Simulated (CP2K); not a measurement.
# CH5InO2 (SMILES [CH3][In]([OH])[OH]): GFN2-xTB

Wanted: energy and forces of CH5InO2. 

The calculation is run with CP2K 2026.2.

3 further runs of the same task are left out: 3 set aside as unsound or not needed.

## 1. The molecule

The species is CH5InO2 (9 atoms), meant as a singlet with charge 0. As SMILES, `[CH3][In]([OH])[OH]`. The coordinates come from a PBE0-D4/def2-TZVP relaxation. This is one conformer, not always the lowest.

Bond lengths: C1–In2 2.127 Å, In2–O3 1.981 Å, In2–O4 1.993 Å, C1–H5 1.090 Å, C1–H6 1.090 Å, C1–H7 1.089 Å, O3–H8 0.961 Å, O4–H9 0.959 Å. Some angles: C1–In2–O3 124.7°, C1–In2–O4 129.1°, O3–In2–O4 106.2°, In2–C1–H5 109.8°, In2–C1–H6 109.5°, In2–C1–H7 109.4°, In2–O3–H8 111.0°, In2–O4–H9 114.4°, H5–C1–H6 109.0°, H5–C1–H7 109.7°.

## 2. Energy and forces at GFN2-xTB

job.inp

```
&GLOBAL
 PROJECT_NAME job
 RUN_TYPE ENERGY_FORCE
 PRINT_LEVEL MEDIUM
&END

&FORCE_EVAL
 METHOD Quickstep
 &DFT
  &QS
   METHOD XTB
   EPS_DEFAULT 1.0E-14
   &XTB
    GFN_TYPE TBLITE
    &TBLITE
     METHOD GFN2
    &END
    CHECK_ATOMIC_CHARGES F
   &END
  &END
  &POISSON
   PERIODIC NONE
   POISSON_SOLVER ANALYTIC
  &END
  &SCF
   SCF_GUESS ATOMIC
   EPS_SCF 1.0E-06
   MAX_SCF 150
   ADDED_MOS 4
   MAX_DIIS 8
   EPS_DIIS 0.5
   &DIAGONALIZATION
    ALGORITHM STANDARD
   &END
   &MIXING
    METHOD DIRECT_P_MIXING
    ALPHA 0.4
   &END
   &SMEAR ON
    METHOD FERMI_DIRAC
    ELECTRONIC_TEMPERATURE [K] 300
   &END
  &END
  &PRINT
   &MOMENTS
    PERIODIC F
    REFERENCE COM
    MAX_MOMENT 1
   &END
   &MO ON
    ENERGIES T
    OCCUPATION_NUMBERS T
    NDIGITS 6
    &EACH
     QS_SCF 0
    &END
    ADD_LAST NUMERIC
   &END
   &HIRSHFELD OFF
   &END
  &END
 &END
 &SUBSYS
  &CELL
   ABC 13 14.2 14.3
   PERIODIC NONE
  &END
  &COORD
   UNIT bohr
   C     -0.1636503     1.7389260    -2.5817438
   In     0.2322473    -0.6351370     0.6383495
   O      2.7227174    -3.4128454     0.9465638
   O     -1.6981079    -0.5912953     3.8712929
   H     -2.1285875     1.7559335    -3.1989284
   H      0.4008109     3.6590767    -2.0932496
   H      1.0346251     1.0372707    -4.1003277
   H      2.5804210    -4.2394116     2.5569884
   H     -2.9802871     0.6872934     3.9610549
  &END
  &TOPOLOGY
   &CENTER_COORDINATES
   &END
  &END
 &END
 &PRINT
  &FORCES ON
  &END
 &END
&END
```

Launch:

```
$ OMP_NUM_THREADS=1 cp2k.psmp -i job.inp > job.out 2>&1
```

Standard output:

```text
CP2K| version string:                                       CP2K version 2026.2
[...]
 GLOBAL| Method name                                                        CP2K
[...]
 GLOBAL| Run type                                                   ENERGY_FORCE
[...]
                             - Atoms:                                          9
[...]
                             - Spherical basis functions:                     26
[...]
 Number of electrons:                                                         24
[...]
  *** SCF run converged in    18 steps ***
[...]
  Fermi energy:                                                -0.31442423509930
[...]
 TB_DIPOLE| Moment [Debye]         -1.33914321       2.64061373      -2.05106150
 TB_DIPOLE| Derivative [a.u.]       0.00000000       0.00000000       0.00000000
[...]
 ENERGY| Total FORCE_EVAL ( QS ) energy [hartree]            -14.037669606846530
 FORCES| Atomic forces [hartree/bohr]
 FORCES|   Atom     x               y               z               |f|
 FORCES|      1 -2.04505443E-03  1.32604436E-02 -1.79919173E-02   2.24439457E-02
 FORCES|      2  5.11179716E-03 -1.78323093E-02  2.03831694E-02   2.75607569E-02
 FORCES|      3 -3.87962061E-03  3.62408223E-03  5.82056370E-04   5.34080685E-03
 FORCES|      4 -7.72762154E-04  3.94708696E-03 -5.16970993E-03   6.55000439E-03
 FORCES|      5  1.31183341E-03 -5.81845886E-04  7.58339741E-04   1.62312375E-03
 FORCES|      6 -1.35837830E-04 -1.74893534E-03  1.33363758E-04   1.75926480E-03
 FORCES|      7 -1.34524582E-03 -8.15325909E-05  3.26833693E-03   3.53530199E-03
 FORCES|      8 -8.35914836E-04  2.44111579E-03 -2.53691448E-03   3.61852663E-03
 FORCES|      9  2.59080512E-03 -3.02810545E-03  5.73275476E-04   4.02620647E-03
 FORCES| Sum    -2.21177243E-17 -4.64038530E-17  1.26092713E-16
 FORCES| Total atomic force                                       1.36168585E-16
[...]
```

Run time: 0.9 s. Hardware: 1 thread of Intel Xeon 6975P-C (Granite Rapids), shared host; peak memory 0.19 GiB.

## 3. Outcome

At GFN2-xTB:

| quantity | value |
| --- | --- |
| total energy | -14.03767 Eh |
| dipole moment (from atomic charges alone) | 3.60 D |
| HOMO energy | -11.58 eV |
| LUMO energy | -7.66 eV |
| HOMO–LUMO gap | 3.92 eV |
| largest force on an atom | 1.417 eV/Å |

**Reading.** The dipole comes from point charges on the atoms alone, without atomic dipoles, so it is partial. The largest force is 1.42 eV/Å: the shape isn't a stationary point for this species at this level.
